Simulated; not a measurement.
NiMoIrPdW:

```xyz
5
Lattice="2.3446 -1.4314 0.0091 2.3446 1.4314 0.0091 -2.2060 0.0000 10.9237" Properties=species:S:1:pos:R:3 pbc="T T T"
Ni    1.6857    0.0000    3.2343
Mo   -0.5221    0.0000    9.9690
Pd    0.0775    0.0000    5.3638
Ir    3.2778    0.0000    1.1936
W     1.6891    0.0000    7.5942
```

The cell was built by a generator and needn't be a form met in nature.

Base run:

* Program: an electronic-structure code
* Functional: PBE
* Potentials or basis: built-in PAW
* Cutoff: 420 eV (not typed: the program's choice for these potentials)
* k mesh: 11 × 11 × 3
* Occupations: fermi-dirac, width 0.05 eV
* Spin: collinear spin, ferromagnetic start
* Starting moments: [1.0, 1.0, 0.0, 0.6, 0.0] μB
* Hubbard terms: Ir d U = 4 eV, Mo d U = 4 eV, Ni d U = 4 eV, Pd d U = 4 eV, W d U = 4 eV

Its results: band gap on the k mesh none (metal or under the smearing width); pressure 6.0 GPa; net moment 1.34 μB per cell; site moments Ni +0.98; Mo +0.01; Pd +0.03; Ir +0.25; W +0.04 μB; largest force 0.527 eV/Å.

Task: The run is repeated on the same cell with these changes: hubbard terms from Ir d U = 4 eV, Mo d U = 4 eV, Ni d U = 4 eV, Pd d U = 4 eV, W d U = 4 eV to Ir d U = 8 eV, Mo d U = 8 eV, Ni d U = 8 eV, Pd d U = 8 eV, W d U = 8 eV. What comes out?

Result: Band gap on the k mesh none (metal or under the smearing width); pressure 57.6 GPa; net moment 0.30 μB per cell; site moments Ni +0.97; Mo +3.27; Pd -0.13; Ir -0.62; W -3.01 μB; largest force 2.402 eV/Å.

Caveats: the magnetic or orbital state may not be the lowest; the U is typed as a test and isn't derived for this compound; the pressure on the cell as given is tens of GPa (some runs); forces of over 1 eV/Å show positions far from the minimum, so gaps and moduli don't describe the material at rest (some runs); the starting moments weren't kept (some runs).

Time and hardware: one of the runs behind this (5 atoms in its input), took 6.1 min of wall time on 8 threads of Arm Neoverse V2, with a peak memory of 3.5 GiB. Command: `dft run input.yaml --threads 8 --pin off --max-ram 20480MiB --backend cpu --events-out ev --progress --plain --runs-dir out`. The host was shared, and the program was a development build.
